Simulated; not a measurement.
# Si5O5+ (doublet): geometry at several levels

Wanted for Si5O5+ (doublet): geometry at several levels. Charge +1. Spin multiplicity 2.

Method: the levels named in each step.

## Step 1: Starting point

Bond lengths: O1–Si2 1.633 Å, Si2–O3 1.684 Å, O3–Si4 1.582 Å, Si4–O5 1.650 Å, O5–Si6 1.593 Å, Si6–Si7 2.455 Å, Si4–O8 1.654 Å, Si7–O8 1.593 Å, Si4–O9 1.586 Å, O1–Si10 1.628 Å, O9–Si10 1.684 Å. Angles (14 of 15 angles, heavy atoms first): O1–Si2–O3 99.9°, Si2–O1–Si10 145.6°, Si2–O3–Si4 129.2°, O3–Si4–O5 110.4°, O3–Si4–O8 110.1°, O3–Si4–O9 116.1°, O5–Si4–O8 98.7°, O5–Si4–O9 110.1°, O8–Si4–O9 110.0°, Si4–O5–Si6 129.7°, O5–Si6–Si7 90.9°, Si6–Si7–O8 90.9°, Si4–O8–Si7 129.6°, Si4–O9–Si10 129.2°.

Coordinates:

```xyz
10

O     2.8253    0.3640   -0.0150
Si    2.5112   -0.9397    0.9162
O     0.8316   -0.9819    0.7979
Si   -0.1402   -0.0210    0.0003
O    -1.1186   -0.8950   -1.0010
Si   -2.7012   -1.0765   -0.9750
Si   -2.8748    0.3644    1.0045
O    -1.2972    0.5865    1.0138
O     0.5498    1.1583   -0.8052
Si    2.1848    1.5394   -0.9410
```

## Step 2: A rough first relaxation, PBE-D4/def2-SVP

This run stands in another session on the same molecule. It ended at:

```xyz
10

O     2.9188    0.3736   -0.0152
Si    2.5958   -0.9868    0.9554
O     0.8478   -1.0116    0.8183
Si   -0.1639   -0.0210    0.0009
O    -1.1524   -0.9382   -1.0530
Si   -2.7689   -1.2277   -1.1571
Si   -2.9766    0.4934    1.1870
O    -1.3403    0.6187    1.0664
O     0.5570    1.1911   -0.8261
Si    2.2536    1.6071   -0.9812
```

## Step 3: Relaxation, HF/STO-3G

File input.yaml:

```yaml
crystal:
  periodic: [false, false, false]
  atoms:
    - { symbol: O, position_ang: [2.91881971, 0.37358873, -0.0152422] }
    - { symbol: Si, position_ang: [2.59577678, -0.9868413, 0.95542511] }
    - { symbol: O, position_ang: [0.84778572, -1.01160381, 0.81830106] }
    - { symbol: Si, position_ang: [-0.16389033, -0.0210479, 0.00085791] }
    - { symbol: O, position_ang: [-1.15241931, -0.9382294, -1.05295434] }
    - { symbol: Si, position_ang: [-2.76888569, -1.22768711, -1.15710796] }
    - { symbol: Si, position_ang: [-2.97658828, 0.49340033, 1.18704329] }
    - { symbol: O, position_ang: [-1.34030075, 0.61872562, 1.06640331] }
    - { symbol: O, position_ang: [0.55698986, 1.19107768, -0.82610588] }
    - { symbol: Si, position_ang: [2.25358228, 1.60712717, -0.9811603] }
magnetization:
  spin_polarized: true
  initial_magnetization: 1
total_charge: 1
basis:
  gaussian: { orbitals: STO-3G }
hamiltonian:
  xc: hf
relax:
  f_tol: 0.002
  max_steps: 150
```

Launch:

```bash
$ dft run input.yaml --threads 4 --pin off --max-ram 10240MiB --backend cpu --events-out ev --progress --plain --runs-dir out
```

What it wrote:

```text
Warning: RAYON_NUM_THREADS=4 ignored (pool sized by the plan → 4); use --threads N
The last accepted step is kept in <dir> (removed where the run ends without a failure and the disk answers)
Engine: dft, aarch64-unknown-linux-gnu
Functional definition: HF
  exchange = exact_x
  correlation = 0
960 factors; integrals over basis functions are off by at most 8.1e-6 eV
mean field evaluation 1: about -48895.3159 eV, gradient 3.9e1 eV
mean field evaluation 2: about -48895.5212 eV, gradient 3.9e1 eV
mean field evaluation 4: about -48907.3108 eV, gradient 4.0e0 eV
mean field evaluation 8: about -48907.4723 eV, gradient 2.4e-1 eV
mean field evaluation 16: about -48907.4484 eV, gradient 4.6e-1 eV
mean field evaluation 32: about -48906.2364 eV, gradient 4.5e0 eV
mean field -48907.47492786 eV, -1797.3165529216 hartree, gradient 1.3e-5 eV, S^2 0.790113; 0 other end points of the search recorded, 0 dependent functions left out
the calculation of the forces begins
reference -48907.47492786 eV, -1797.3165529216 hartree; 55, 54 occupied and 15, 16 virtual orbitals, 960 factors
relax step   1: F+E_penalty+E_count = -48907.47492786 eV  Δ(F+E_penalty+E_count) = +0.000e0 eV  max|allowed force component| = 3.177e0 eV/Å  Δτ_max = 0.0000 Å  (72 SCF iters, accepted)
these checks for a lower state are left out or cut short: starts, cluster_reference, orbital_swaps, neighbouring_geometries, increment
960 factors; integrals over basis functions are off by at most 1.6e-5 eV
mean field -48908.33798890 eV, -1797.3482698298 hartree, gradient 1.3e-5 eV, S^2 0.792539; 0 other end points of the search recorded, 0 dependent functions left out
the calculation of the forces begins
reference -48908.33798890 eV, -1797.3482698298 hartree; 55, 54 occupied and 15, 16 virtual orbitals, 960 factors
relax step   2: F+E_penalty+E_count = -48908.33798890 eV  Δ(F+E_penalty+E_count) = -8.631e-1 eV  max|allowed force component| = 1.517e0 eV/Å  Δτ_max = 0.1948 Å  (43 SCF iters, accepted)
these checks for a lower state are left out or cut short: starts, cluster_reference, orbital_swaps, neighbouring_geometries, increment
960 factors; integrals over basis functions are off by at most 1.4e-5 eV
mean field -48908.56043453 eV, -1797.3564445562 hartree, gradient 1.3e-5 eV, S^2 0.792421; 0 other end points of the search recorded, 0 dependent functions left out
the calculation of the forces begins
reference -48908.56043453 eV, -1797.3564445562 hartree; 55, 54 occupied and 15, 16 virtual orbitals, 960 factors
relax step   3: F+E_penalty+E_count = -48908.56043453 eV  Δ(F+E_penalty+E_count) = -2.224e-1 eV  max|allowed force component| = 4.948e-1 eV/Å  Δτ_max = 0.0859 Å  (47 SCF iters, accepted)
these checks for a lower state are left out or cut short: starts, cluster_reference, orbital_swaps, neighbouring_geometries, increment
960 factors; integrals over basis functions are off by at most 1.3e-5 eV
mean field -48908.57345334 eV, -1797.3569229886 hartree, gradient 1.3e-5 eV, S^2 0.792378; 0 other end points of the search recorded, 0 dependent functions left out
the calculation of the forces begins
reference -48908.57345334 eV, -1797.3569229886 hartree; 55, 54 occupied and 15, 16 virtual orbitals, 960 factors
relax step   4: F+E_penalty+E_count = -48908.57345334 eV  Δ(F+E_penalty+E_count) = -1.302e-2 eV  max|allowed force component| = 2.183e-1 eV/Å  Δτ_max = 0.0184 Å  (39 SCF iters, accepted)
these checks for a lower state are left out or cut short: starts, cluster_reference, orbital_swaps, neighbouring_geometries, increment
960 factors; integrals over basis functions are off by at most 1.3e-5 eV
mean field -48908.57722014 eV, -1797.3570614159 hartree, gradient 1.3e-5 eV, S^2 0.792105; 0 other end points of the search recorded, 0 dependent functions left out
the calculation of the forces begins
reference -48908.57722014 eV, -1797.3570614159 hartree; 55, 54 occupied and 15, 16 virtual orbitals, 960 factors
relax step   5: F+E_penalty+E_count = -48908.57722014 eV  Δ(F+E_penalty+E_count) = -3.767e-3 eV  max|allowed force component| = 9.174e-2 eV/Å  Δτ_max = 0.0109 Å  (39 SCF iters, accepted)
these checks for a lower state are left out or cut short: starts, cluster_reference, orbital_swaps, neighbouring_geometries, increment
960 factors; integrals over basis functions are off by at most 1.3e-5 eV
mean field -48908.57759805 eV, -1797.3570753039 hartree, gradient 9.6e-6 eV, S^2 0.791963; 0 other end points of the search recorded, 0 dependent functions left out
the calculation of the forces begins
reference -48908.57759805 eV, -1797.3570753039 hartree; 55, 54 occupied and 15, 16 virtual orbitals, 960 factors
relax step   6: F+E_penalty+E_count = -48908.57759805 eV  Δ(F+E_penalty+E_count) = -3.779e-4 eV  max|allowed force component| = 7.877e-2 eV/Å  Δτ_max = 0.0060 Å  (36 SCF iters, accepted)
these checks for a lower state are left out or cut short: starts, cluster_reference, orbital_swaps, neighbouring_geometries, increment
960 factors; integrals over basis functions are off by at most 1.3e-5 eV
mean field evaluation 64: about -48908.3739 eV, gradient 2.0e-1 eV
mean field -48908.57769129 eV, -1797.3570787304 hartree, gradient 1.3e-5 eV, S^2 0.792001; 0 other end points of the search recorded, 0 dependent functions left out
the calculation of the forces begins
reference -48908.57769129 eV, -1797.3570787304 hartree; 55, 54 occupied and 15, 16 virtual orbitals, 960 factors
relax step   7: F+E_penalty+E_count = -48908.57769129 eV  Δ(F+E_penalty+E_count) = -9.324e-5 eV  max|allowed force component| = 4.843e-3 eV/Å  Δτ_max = 0.0011 Å  (39 SCF iters, accepted)
these checks for a lower state are left out or cut short: starts, cluster_reference, orbital_swaps, neighbouring_geometries, increment
960 factors; integrals over basis functions are off by at most 1.3e-5 eV
mean field -48908.57769258 eV, -1797.3570787777 hartree, gradient 1.2e-5 eV, S^2 0.792001; 0 other end points of the search recorded, 0 dependent functions left out
the calculation of the forces begins
reference -48908.57769258 eV, -1797.3570787777 hartree; 55, 54 occupied and 15, 16 virtual orbitals, 960 factors
relax step   8: F+E_penalty+E_count = -48908.57769258 eV  Δ(F+E_penalty+E_count) = -1.287e-6 eV  max|allowed force component| = 4.798e-4 eV/Å  Δτ_max = 0.0001 Å  (39 SCF iters, accepted)
960 factors; integrals over basis functions are off by at most 1.3e-5 eV
mean field evaluation 96: about -48907.3935 eV, gradient 4.3e0 eV
mean field -48908.57769258 eV, -1797.3570787777 hartree, gradient 1.2e-5 eV, S^2 0.792001; 1 other end points of the search recorded, 0 dependent functions left out
the calculation of the forces begins
reference -48908.57769258 eV, -1797.3570787777 hartree; 55, 54 occupied and 15, 16 virtual orbitals, 960 factors
Total energy: -48908.57769258 eV, -1797.3570787777 hartree
Atom 0 at     2.725083     0.348689    -0.014301 Å, force     0.000225    -0.000052    -0.000027 eV/Å
Atom 1 at     2.531325    -0.959085     0.929109 Å, force    -0.000246     0.000192    -0.000130 eV/Å
Atom 2 at     0.865822    -0.988009     0.802466 Å, force     0.000078    -0.000264     0.000132 eV/Å
Atom 3 at    -0.130891    -0.016843     0.000607 Å, force     0.000480     0.000192     0.000078 eV/Å
Atom 4 at    -1.128315    -0.897758    -1.003482 Å, force    -0.000027    -0.000123    -0.000157 eV/Å
Atom 5 at    -2.689267    -1.125279    -1.032776 Å, force    -0.000116    -0.000190    -0.000191 eV/Å
Atom 6 at    -2.874941     0.413712     1.062043 Å, force    -0.000106     0.000128     0.000228 eV/Å
Atom 7 at    -1.307335     0.586076     1.016255 Å, force    -0.000211     0.000074     0.000143 eV/Å
Atom 8 at     0.580836     1.172873    -0.810323 Å, force     0.000112     0.000201    -0.000222 eV/Å
Atom 9 at     2.198551     1.564134    -0.954137 Å, force    -0.000190    -0.000157     0.000145 eV/Å
Dipole moment:    -1.403111    -0.179434     0.007398 e Å
```

Wall time 17 s (4 threads of Arm Neoverse V1, shared host); peak memory 0.27 GiB.

Relaxation path:

```csv
step,energy from step 1 (eV),largest force component (eV/Å)
1,0.0000,3.1773
2,-0.8631,1.5175
3,-1.0855,0.4948
4,-1.0985,0.2183
5,-1.1023,0.0917
6,-1.1027,0.0788
7,-1.1028,0.0048
8,-1.1028,0.0005
```

Step 1 is the start.

Before: Bond lengths: O1–Si2 1.702 Å, Si2–O3 1.754 Å, O3–Si4 1.635 Å, Si4–O5 1.711 Å, O5–Si6 1.645 Å, Si4–O8 1.711 Å, Si7–O8 1.646 Å, Si4–O9 1.635 Å, O1–Si10 1.702 Å, O9–Si10 1.754 Å. Angles: O1–Si2–O3 99.0°, Si2–O1–Si10 146.0°, Si2–O3–Si4 130.3°, O3–Si4–O5 109.9°, O3–Si4–O8 109.9°, O3–Si4–O9 115.4°, O5–Si4–O8 100.8°, O5–Si4–O9 109.9°, O8–Si4–O9 109.9°, Si4–O5–Si6 134.5°, Si4–O8–Si7 134.5°, Si4–O9–Si10 130.3°, O1–Si10–O9 99.0°.

After: Bond lengths: O1–Si2 1.624 Å, Si2–O3 1.671 Å, O3–Si4 1.606 Å, Si4–O5 1.667 Å, O5–Si6 1.578 Å, Si6–Si7 2.606 Å, Si4–O8 1.667 Å, Si7–O8 1.578 Å, Si4–O9 1.606 Å, O1–Si10 1.624 Å, O9–Si10 1.671 Å. Angles (14 of 15 angles, heavy atoms first): O1–Si2–O3 95.1°, Si2–O1–Si10 154.2°, Si2–O3–Si4 130.2°, O3–Si4–O5 110.6°, O3–Si4–O8 110.6°, O3–Si4–O9 115.1°, O5–Si4–O8 97.8°, O5–Si4–O9 110.6°, O8–Si4–O9 110.6°, Si4–O5–Si6 132.8°, O5–Si6–Si7 88.3°, Si6–Si7–O8 88.3°, Si4–O8–Si7 132.8°, Si4–O9–Si10 130.2°.

## Step 4: Relaxation, HF/6-31G*

Edit input.yaml of step 3 so:

```diff
@@ -18,3 +18,3 @@
 basis:
-  gaussian: { orbitals: STO-3G }
+  gaussian: { orbitals: "6-31G*" }
 hamiltonian:
```

Launch:

```bash
$ dft run input.yaml --threads 4 --pin off --max-ram 10240MiB --backend cpu --events-out ev --progress --plain --runs-dir out
```

What it wrote:

```text
Warning: RAYON_NUM_THREADS=4 ignored (pool sized by the plan → 4); use --threads N
[... 5 set-up lines as earlier in the session ...]
1557 factors; integrals over basis functions are off by at most 2.2e-4 eV
mean field evaluation 1: about -49480.8765 eV, gradient 6.5e1 eV
mean field evaluation 2: about -49481.0167 eV, gradient 6.5e1 eV
mean field evaluation 4: about -49497.7671 eV, gradient 4.2e0 eV
mean field evaluation 8: about -49497.9773 eV, gradient 7.5e-1 eV
mean field evaluation 16: about -49497.9942 eV, gradient 1.8e-5 eV
mean field evaluation 32: about -49497.9924 eV, gradient 5.9e-2 eV
mean field evaluation 64: about -49497.9924 eV, gradient 5.9e-2 eV
mean field evaluation 96: about -49497.9935 eV, gradient 4.6e-2 eV
mean field evaluation 128: about -49497.6142 eV, gradient 2.1e0 eV
mean field evaluation 160: about -49497.9657 eV, gradient 4.6e-1 eV
mean field evaluation 192: about -49497.7430 eV, gradient 2.3e0 eV
mean field -49497.99422039 eV, -1819.0177366537 hartree, gradient 8.2e-6 eV, S^2 0.820587; 0 other end points of the search recorded, 0 dependent functions left out
the calculation of the forces begins
reference -49497.99422039 eV, -1819.0177366537 hartree; 55, 54 occupied and 115, 116 virtual orbitals, 1557 factors
relax step   1: F+E_penalty+E_count = -49497.99422039 eV  Δ(F+E_penalty+E_count) = +0.000e0 eV  max|allowed force component| = 1.699e0 eV/Å  Δτ_max = 0.0000 Å  (213 SCF iters, accepted)
these checks for a lower state are left out or cut short: starts, cluster_reference, orbital_swaps, neighbouring_geometries, increment
1557 factors; integrals over basis functions are off by at most 2.4e-4 eV
mean field -49498.24508070 eV, -1819.0269556001 hartree, gradient 8.1e-6 eV, S^2 0.821510; 0 other end points of the search recorded, 0 dependent functions left out
the calculation of the forces begins
reference -49498.24508070 eV, -1819.0269556001 hartree; 55, 54 occupied and 115, 116 virtual orbitals, 1557 factors
relax step   2: F+E_penalty+E_count = -49498.24508070 eV  Δ(F+E_penalty+E_count) = -2.509e-1 eV  max|allowed force component| = 8.703e-1 eV/Å  Δτ_max = 0.0432 Å  (70 SCF iters, accepted)
these checks for a lower state are left out or cut short: starts, cluster_reference, orbital_swaps, neighbouring_geometries, increment
1557 factors; integrals over basis functions are off by at most 2.6e-4 eV
mean field -49498.33876260 eV, -1819.0303983465 hartree, gradient 6.9e-6 eV, S^2 0.820825; 0 other end points of the search recorded, 0 dependent functions left out
the calculation of the forces begins
reference -49498.33876260 eV, -1819.0303983465 hartree; 55, 54 occupied and 115, 116 virtual orbitals, 1557 factors
relax step   3: F+E_penalty+E_count = -49498.33876260 eV  Δ(F+E_penalty+E_count) = -9.368e-2 eV  max|allowed force component| = 1.252e-1 eV/Å  Δτ_max = 0.0535 Å  (68 SCF iters, accepted)
these checks for a lower state are left out or cut short: starts, cluster_reference, orbital_swaps, neighbouring_geometries, increment
1557 factors; integrals over basis functions are off by at most 2.6e-4 eV
mean field evaluation 224: about -49498.3422 eV, gradient 1.1e-5 eV
mean field -49498.34218304 eV, -1819.0305240455 hartree, gradient 1.1e-5 eV, S^2 0.821046; 0 other end points of the search recorded, 0 dependent functions left out
the calculation of the forces begins
reference -49498.34218304 eV, -1819.0305240455 hartree; 55, 54 occupied and 115, 116 virtual orbitals, 1557 factors
relax step   4: F+E_penalty+E_count = -49498.34218304 eV  Δ(F+E_penalty+E_count) = -3.420e-3 eV  max|allowed force component| = 6.234e-2 eV/Å  Δτ_max = 0.0117 Å  (58 SCF iters, accepted)
these checks for a lower state are left out or cut short: starts, cluster_reference, orbital_swaps, neighbouring_geometries, increment
1557 factors; integrals over basis functions are off by at most 2.6e-4 eV
mean field -49498.34364046 eV, -1819.0305776046 hartree, gradient 4.3e-6 eV, S^2 0.820339; 0 other end points of the search recorded, 0 dependent functions left out
the calculation of the forces begins
reference -49498.34364046 eV, -1819.0305776046 hartree; 55, 54 occupied and 115, 116 virtual orbitals, 1557 factors
relax step   5: F+E_penalty+E_count = -49498.34364046 eV  Δ(F+E_penalty+E_count) = -1.457e-3 eV  max|allowed force component| = 1.918e-1 eV/Å  Δτ_max = 0.0155 Å  (93 SCF iters, accepted)
these checks for a lower state are left out or cut short: starts, cluster_reference, orbital_swaps, neighbouring_geometries, increment
1557 factors; integrals over basis functions are off by at most 2.6e-4 eV
mean field -49498.34423005 eV, -1819.0305992717 hartree, gradient 1.1e-5 eV, S^2 0.820455; 0 other end points of the search recorded, 0 dependent functions left out
the calculation of the forces begins
reference -49498.34423005 eV, -1819.0305992717 hartree; 55, 54 occupied and 115, 116 virtual orbitals, 1557 factors
relax step   6: F+E_penalty+E_count = -49498.34423005 eV  Δ(F+E_penalty+E_count) = -5.896e-4 eV  max|allowed force component| = 1.803e-2 eV/Å  Δτ_max = 0.0029 Å  (61 SCF iters, accepted)
these checks for a lower state are left out or cut short: starts, cluster_reference, orbital_swaps, neighbouring_geometries, increment
1557 factors; integrals over basis functions are off by at most 2.6e-4 eV
mean field evaluation 256: about -49498.3443 eV, gradient 6.2e-6 eV
mean field -49498.34428173 eV, -1819.0306011708 hartree, gradient 6.2e-6 eV, S^2 0.820523; 0 other end points of the search recorded, 0 dependent functions left out
the calculation of the forces begins
reference -49498.34428173 eV, -1819.0306011708 hartree; 55, 54 occupied and 115, 116 virtual orbitals, 1557 factors
relax step   7: F+E_penalty+E_count = -49498.34428173 eV  Δ(F+E_penalty+E_count) = -5.168e-5 eV  max|allowed force component| = 2.416e-3 eV/Å  Δτ_max = 0.0015 Å  (64 SCF iters, accepted)
these checks for a lower state are left out or cut short: starts, cluster_reference, orbital_swaps, neighbouring_geometries, increment
1557 factors; integrals over basis functions are off by at most 2.6e-4 eV
mean field -49498.34428166 eV, -1819.0306011682 hartree, gradient 9.4e-6 eV, S^2 0.820532; 0 other end points of the search recorded, 0 dependent functions left out
the calculation of the forces begins
reference -49498.34428166 eV, -1819.0306011682 hartree; 55, 54 occupied and 115, 116 virtual orbitals, 1557 factors
relax step   8: F+E_penalty+E_count = -49498.34428166 eV  Δ(F+E_penalty+E_count) = +7.304e-8 eV  max|allowed force component| = 5.082e-4 eV/Å  Δτ_max = 0.0002 Å  (54 SCF iters, accepted)
1557 factors; integrals over basis functions are off by at most 2.6e-4 eV
mean field evaluation 288: about -49498.2960 eV, gradient 4.7e-1 eV
mean field evaluation 320: about -49498.2958 eV, gradient 4.7e-1 eV
mean field evaluation 352: about -49498.2085 eV, gradient 9.5e-1 eV
mean field evaluation 384: about -49498.2811 eV, gradient 5.3e-1 eV
mean field evaluation 416: about -49498.3357 eV, gradient 3.0e-1 eV
mean field evaluation 448: about -49498.1211 eV, gradient 6.6e-1 eV
mean field -49498.34428166 eV, -1819.0306011682 hartree, gradient 9.4e-6 eV, S^2 0.820532; 1 other end points of the search recorded, 0 dependent functions left out
the calculation of the forces begins
reference -49498.34428166 eV, -1819.0306011682 hartree; 55, 54 occupied and 115, 116 virtual orbitals, 1557 factors
Total energy: -49498.34428166 eV, -1819.0306011682 hartree
Atom 0 at     2.852944     0.364975    -0.015070 Å, force     0.000094     0.000018    -0.000012 eV/Å
Atom 1 at     2.548905    -0.960331     0.931543 Å, force     0.000117    -0.000157     0.000111 eV/Å
Atom 2 at     0.850776    -0.965178     0.784406 Å, force    -0.000348     0.000190    -0.000137 eV/Å
Atom 3 at    -0.171205    -0.021965     0.000857 Å, force     0.000308     0.000015    -0.000005 eV/Å
Atom 4 at    -1.145712    -0.909896    -1.016688 Å, force     0.000508     0.000153     0.000047 eV/Å
Atom 5 at    -2.708416    -1.222570    -1.159775 Å, force    -0.000489    -0.000151    -0.000073 eV/Å
Atom 6 at    -2.916706     0.503170     1.189311 Å, force    -0.000500    -0.000019     0.000104 eV/Å
Atom 7 at    -1.327162     0.593464     1.029691 Å, force     0.000504     0.000041    -0.000100 eV/Å
Atom 8 at     0.572212     1.147084    -0.792055 Å, force    -0.000284    -0.000244     0.000183 eV/Å
Atom 9 at     2.215237     1.569756    -0.956760 Å, force     0.000088     0.000154    -0.000118 eV/Å
Dipole moment:    -1.785041    -0.228269     0.009399 e Å
```

Run time: 1.7 min. Hardware: 4 threads of Arm Neoverse V1, shared host; peak memory 0.96 GiB.

Relaxation path:

```csv
step,energy from step 1 (eV),largest force component (eV/Å)
1,0.0000,1.6989
2,-0.2509,0.8703
3,-0.3445,0.1252
4,-0.3480,0.0623
5,-0.3494,0.1918
6,-0.3500,0.0180
7,-0.3501,0.0024
8,-0.3501,0.0005
```

Step 1 is the start.

Before: Bond lengths: O1–Si2 1.702 Å, Si2–O3 1.754 Å, O3–Si4 1.635 Å, Si4–O5 1.711 Å, O5–Si6 1.645 Å, Si4–O8 1.711 Å, Si7–O8 1.646 Å, Si4–O9 1.635 Å, O1–Si10 1.702 Å, O9–Si10 1.754 Å. Angles: O1–Si2–O3 99.0°, Si2–O1–Si10 146.0°, Si2–O3–Si4 130.3°, O3–Si4–O5 109.9°, O3–Si4–O8 109.9°, O3–Si4–O9 115.4°, O5–Si4–O8 100.8°, O5–Si4–O9 109.9°, O8–Si4–O9 109.9°, Si4–O5–Si6 134.5°, Si4–O8–Si7 134.5°, Si4–O9–Si10 130.3°, O1–Si10–O9 99.0°.

After: Bond lengths: O1–Si2 1.657 Å, Si2–O3 1.704 Å, O3–Si4 1.596 Å, Si4–O5 1.665 Å, O5–Si6 1.600 Å, Si4–O8 1.665 Å, Si7–O8 1.600 Å, Si4–O9 1.596 Å, O1–Si10 1.657 Å, O9–Si10 1.704 Å. Angles: O1–Si2–O3 97.8°, Si2–O1–Si10 146.7°, Si2–O3–Si4 132.7°, O3–Si4–O5 111.1°, O3–Si4–O8 111.1°, O3–Si4–O9 112.2°, O5–Si4–O8 99.7°, O5–Si4–O9 111.1°, O8–Si4–O9 111.1°, Si4–O5–Si6 136.9°, Si4–O8–Si7 136.9°, Si4–O9–Si10 132.7°, O1–Si10–O9 97.8°.

(Continued in part 2 of 2.)
